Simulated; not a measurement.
**In3F7: what a guessed cell relaxes into**

Aim: relax a trial structure of In3F7 and see where it ends.

Method: DFT PBE, scalar-relativistic, plane waves, PAW.

2 further runs of the same task are left out: 1 that didn't finish, 1 set aside as unsound or not needed.

### Step 1. The structure to begin with

Symmetry: R-3m, No. 166, trigonal system. Conventional cell: a = 6.308 Å, b = 6.308 Å, c = 24.268 Å, α = 90.00°, β = 90.00°, γ = 120.00°. In (site symmetry 3m) is surrounded by 4 F at 2.04 to 2.26 Å. In (site symmetry -3m) has 6 F at 1.94 Å as nearest neighbours. F (site symmetry -3m) is surrounded by 2 In at 2.04 Å. F (site symmetry m) has 2 In at 1.94 to 2.26 Å as nearest neighbours.

Structure file:

```
CELL_PARAMETERS angstrom
3.15421 1.82109 8.08919
-3.15421 1.82109 8.08919
0.00000 -3.64217 8.08919
ATOMIC_POSITIONS crystal
In 0.41606 0.41606 0.41606
In 0.58394 0.58394 0.58394
In 0.00000 0.00000 0.00000
F 0.50000 0.50000 0.50000
F 0.19426 0.19426 0.69232
F 0.69232 0.19426 0.19426
F 0.19426 0.69232 0.19426
F 0.80574 0.30768 0.80574
F 0.30768 0.80574 0.80574
F 0.80574 0.80574 0.30768
```

Recipe of the guess: 4-, 6-connected net, bridging atoms on its edges, bridges bent (R-3m, No. 166). The dimensions are guesses.

### Step 2. A first look at the guess

Input file input.yaml:

```yaml
crystal:
  lattice:
    - [3.15421365, 1.8210861, 8.08918692]
    - [-3.15421365, 1.8210861, 8.08918692]
    - [0.0, -3.64217219, 8.08918692]
  atoms:
    - { symbol: In, position: [0.41606411, 0.41606411, 0.41606411] }
    - { symbol: In, position: [0.58393589, 0.58393589, 0.58393589] }
    - { symbol: In, position: [0.0, 0.0, 0.0] }
    - { symbol: F, position: [0.5, 0.5, 0.5] }
    - { symbol: F, position: [0.19426044, 0.19426044, 0.69231652] }
    - { symbol: F, position: [0.69231652, 0.19426044, 0.19426044] }
    - { symbol: F, position: [0.19426044, 0.69231652, 0.19426044] }
    - { symbol: F, position: [0.80573956, 0.30768348, 0.80573956] }
    - { symbol: F, position: [0.30768348, 0.80573956, 0.80573956] }
    - { symbol: F, position: [0.80573956, 0.80573956, 0.30768348] }
basis:
  ecutwfc: 420
kpoints:
  mp_grid: { grid: [3, 3, 3] }
hamiltonian:
  xc: pbe
scf:
  occupations: { method: gaussian, width: 0.1 }
  lower_state_search: "off"
output:
  forces: true
  stress: true
  eigenvalues: true
```

Run with:

```console
$ dft run input.yaml --threads 1 --pin off --max-ram 2560MiB --backend cpu --events-out ev --progress --plain --runs-dir out
```

What it wrote:

```text
Warning: RAYON_NUM_THREADS=1 ignored (pool sized by the plan → 1); use --threads N
Engine: dft, aarch64-unknown-linux-gnu
Pseudopotentials: kind: paw
Pseudopotential: In, paw, valence charge 13, recommended cutoff 420 eV (normal), In.paw
Pseudopotential: F, paw, valence charge 7, recommended cutoff 420 eV (normal), F.paw
Functional definition: PBE
  parameter kappa = 0.804
  parameter beta = 0.06672455060314922
  exchange = pbe_x(kappa = kappa, mu = beta*pi^2/3)
  correlation = pbe_c(beta = beta)
Crystal: 10 atoms, lattice volume = 278.790 Å³
Basis set: ecut = 420 eV, 5463 PW (Γ), exchange–correlation on 120×120×120 points (8 copies of the dense FFT grid, shifted against one another)
Bands: 54, of which v1, the nominal top of the filled ones, is band 44 counted from 1 (43 counted from 0)
Symmetry: 12 space group operations
Space group: R-3m (ITA 166), of the structure as read, at distance tolerance 6.5e-5 Å
k-points: 6 of 27
Non-local potential: In, projectors of the file, l = 0: 2, l = 1: 2, l = 2: 2, l = 3: 2
Non-local potential: F, projectors of the file, l = 0: 2, l = 1: 2, l = 2: 1
PAW form: soft (Blöchl's): semilocal exchange-correlation on the pseudo side does not see the compensation charge
PAW one-centre angular grid: In, 590 points (default); XC on 64 Gauss nodes
PAW one-centre angular grid: F, 110 points (default); XC on 64 Gauss nodes
Initial density: superposition of atomic densities (neutral atoms: chi_scale 0, normalization atom), corrected by the library's trained network
Initial wavefunctions: pseudopotential atomic-orbital guess
Functional: x = pbe(κ = 0.804, μ = 0.2195149727645171), c = pbe(β = 0.06672455060314922)
SCF iter   1: F=—  HF=-22450.341967 eV  |F-HF|=—  |Δ(HF+E_count)|=         —  Δρ=5.27e-3  dr2=6.67e-2  ethr=1.77e-3  ⟨swp⟩=5.8  Hψ=1229  notcnv=0  defer=3
preconditioner: auto → Resta (q_TF=auto, 2.251 Å⁻¹)  ε∞=2.8  [insulator: Δε(μ)=0.684 eV  Ē_g=15.381 eV  σ=0.100 eV  W_gap=1.00  n_scr=52 (ndim 8)  ℏωp=20.9 eV  f_vac=0.477  D(μ)=0.00/eV (n_scr^D=0)  ε∞_Penn≈2.8]
SCF iter   2: F=—  HF=-22450.332590 eV  |F-HF|=—  |Δ(HF+E_count)|=   9.38e-3  Δρ=2.32e-3  dr2=1.22e-2  ethr=7.58e-5  ⟨swp⟩=2.0  Hψ=677  notcnv=0  defer=14
SCF iter   3: F=—  HF=-22450.332383 eV  |F-HF|=—  |Δ(HF+E_count)|=   2.07e-4  Δρ=1.11e-3  dr2=2.94e-3  ethr=1.38e-5  ⟨swp⟩=2.0  Hψ=502  notcnv=0  defer=2
automatic band count: iteration 3 solves 52 bands in place of 54: the levels show a gap, and the empty bands left out lie too high to hold charge; the band table lists the bands solved (type scf.n_extra_bands for more)
SCF iter   4: F=—  HF=-22450.332512 eV  |F-HF|=—  |Δ(HF+E_count)|=   1.29e-4  Δρ=2.39e-4  dr2=2.12e-4  ethr=3.34e-6  ⟨swp⟩=2.0  Hψ=595  notcnv=0  defer=2
SCF iter   5: F=—  HF=-22450.332660 eV  |F-HF|=—  |Δ(HF+E_count)|=   1.48e-4  Δρ=1.52e-4  dr2=5.58e-5  ethr=2.40e-7  ⟨swp⟩=2.0  Hψ=571  notcnv=0  defer=2
SCF iter   6: F=—  HF=-22450.332482 eV  |F-HF|=—  |Δ(HF+E_count)|=   1.77e-4  Δρ=6.78e-5  dr2=1.08e-5  ethr=6.34e-8  ⟨swp⟩=2.0  Hψ=569  notcnv=0  defer=2
SCF iter   7: F=—  HF=-22450.332487 eV  |F-HF|=—  |Δ(HF+E_count)|=   4.04e-6  Δρ=1.28e-5  dr2=9.13e-7  ethr=1.23e-8  ⟨swp⟩=2.0  Hψ=436  notcnv=0  defer=2
SCF iter   8: F=-22450.332487 eV  HF=-22450.332487 eV  |F-HF|=1.46e-8  |Δ(HF+E_count)|=   5.50e-7  Δρ=3.67e-6  dr2=8.18e-8  ethr=1.14e-10  ⟨swp⟩=8.0  Hψ=1418  notcnv=0
SCF 1 converged in 8 iterations: F = -22450.332487 eV  dr2 = 8.18e-8
SCF converged after 8 iterations
Free energy (F): -22450.332487 eV
Harris-Foulkes:  -22450.332487 eV  (|F-HF|=1.46e-8)
Internal energy: -22450.332487 eV  (E = F + TS)
E sigma→0 (E₀):  -22450.332487 eV
Entropy (-TS):   -0.000000 eV (-0.000 meV/atom)
Fermi energy:    1.159826 eV
--- Per-component energies (eV) ---
  E_band       = -836.505317
  E_kinetic    = 2183.461075
  E_local      = -14728.966822  (includes V_loc(G=0)·N_el)
  E_nonlocal   = 1627.904788
  E_hartree    = 6238.791334
  E_xc         = -1200.340496
  E_vxc        = -1008.539180  (∫ρ·V_xc dr)
  E_paw        = -13879.616928  (= ΣΔE_a)
  E_vpaw       = -1387.973787  (= ΣTr[D̂ρ^β])
  E_aug_tail   = 0.014585  (compensation charges beyond the density's cutoff)
  E_ewald      = -2691.580022
  E_smearing   = -0.000000  (= −TS)
  E_closure    = 0.000000  (closes the sum)
  Σ components = -22450.332487   (vs F -22450.332487, Δ=0.00e0)
--- Forces (eV/Å), atoms counted from 1 ---
  atom   1  In    -0.00000000    -0.00000000    -3.42212190
  atom   2  In     0.00000000     0.00000000     3.42212190
  atom   3  In    -0.00000000    -0.00000000     0.00000000
  atom   4  F     -0.00000000     0.00000000    -0.00000000
  atom   5  F     -0.00000000     3.63000921     3.20422433
  atom   6  F     -3.14368019    -1.81500461     3.20422434
  atom   7  F      3.14368019    -1.81500461     3.20422434
  atom   8  F     -3.14368019     1.81500461    -3.20422434
  atom   9  F      3.14368019     1.81500461    -3.20422434
  atom  10  F     -0.00000000    -3.63000921    -3.20422433
  max |Σ_I F_I| component: 1.78e-15 eV/Å
--- Stress (GPa, compression-positive) ---
        8.900543       0.000000       0.000000
        0.000000       8.900543      -0.000000
        0.000000      -0.000000       7.634904
  P = ⅓ Tr σ = 8.4787 GPa (84.787 kbar)
--- Band table (eV; the first three rows and the last of 6) ---
  k-point 0: bands = ["-23.8539", "-22.5757", "-21.9706", "-21.9706", "-21.7024", "-21.7024", "-21.2488", "-13.4322", "-13.1803", "-13.1803", "-13.1164", "-13.1164", "-13.1043", "-13.1043", "-13.0867", "-13.0867", "-12.8318", "-12.1560", "-12.0603", "-12.0603", "-11.8516", "-11.8516", "-6.9822", "-6.7200", "-5.0612", "-5.0612", "-4.5987", "-4.4958", "-4.4958", "-3.4765", "-3.4765", "-3.2857", "-3.1410", "-3.0115", "-2.7832", "-2.7832", "-2.1430", "-2.1430", "-1.9762", "-1.9762", "-1.5641", "-1.5641", "-1.2733", "-0.1698", "2.1607", "5.1195", "5.6389", "5.6389", "5.7228", "5.9903", "5.9903", "6.9692"]
  k-point 1: bands = ["-23.8538", "-22.5410", "-22.0123", "-21.9745", "-21.7334", "-21.6983", "-21.2113", "-13.4330", "-13.1949", "-13.1644", "-13.1168", "-13.1164", "-13.1054", "-13.1047", "-13.0682", "-13.0652", "-12.8314", "-12.1204", "-12.0657", "-12.0596", "-11.9772", "-11.8573", "-6.7610", "-6.4936", "-5.4994", "-4.9148", "-4.6255", "-4.5989", "-4.0882", "-3.5403", "-3.5352", "-3.3317", "-3.0931", "-3.0724", "-2.8123", "-2.7969", "-2.5824", "-2.0705", "-2.0530", "-1.9217", "-1.7998", "-1.5385", "-1.3758", "0.3642", "2.2387", "4.2085", "5.2960", "5.5062", "5.7410", "5.9311", "6.5316", "7.3588"]
  k-point 2: bands = ["-23.8537", "-22.5410", "-22.0126", "-21.9745", "-21.7331", "-21.6983", "-21.2114", "-13.4322", "-13.1783", "-13.1576", "-13.1184", "-13.1178", "-13.1049", "-13.1044", "-13.0866", "-13.0712", "-12.8322", "-12.1197", "-12.0655", "-12.0595", "-11.9783", "-11.8536", "-6.8646", "-6.4081", "-5.3405", "-5.0009", "-4.6725", "-4.4920", "-4.1888", "-3.5806", "-3.5331", "-3.3424", "-3.1566", "-3.0453", "-2.8131", "-2.8019", "-2.5622", "-2.1046", "-2.0613", "-1.9314", "-1.7465", "-1.5370", "-1.3754", "0.5991", "1.9965", "4.4060", "4.8446", "5.4000", "5.8861", "6.2742", "6.5183", "7.2819"]
  k-point 5: bands = ["-23.8537", "-22.5412", "-22.0126", "-21.9745", "-21.7331", "-21.6983", "-21.2112", "-13.4322", "-13.1944", "-13.1487", "-13.1185", "-13.1151", "-13.1053", "-13.1042", "-13.0817", "-13.0695", "-12.8322", "-12.1203", "-12.0654", "-12.0596", "-11.9766", "-11.8571", "-6.9435", "-6.2493", "-5.4180", "-4.8966", "-4.6815", "-4.6207", "-4.1831", "-3.5981", "-3.5350", "-3.3320", "-3.1790", "-3.0635", "-2.8126", "-2.7791", "-2.5556", "-2.1068", "-2.0528", "-1.9143", "-1.7257", "-1.5402", "-1.3764", "0.8204", "1.6956", "4.3581", "4.9492", "5.4987", "5.7485", "6.2133", "7.0782", "7.2786"]
```

Run time: 6.5 s. Hardware: 1 thread of Arm Neoverse V1, shared host; peak memory 0.53 GiB.

The probe gives pressure 8.5 GPa, largest force 4.84 eV/Å, gap on this mesh 0.66 eV. A guess like this is first relaxed loosely on the coarse mesh.

(Continued in part 2 of 4.)
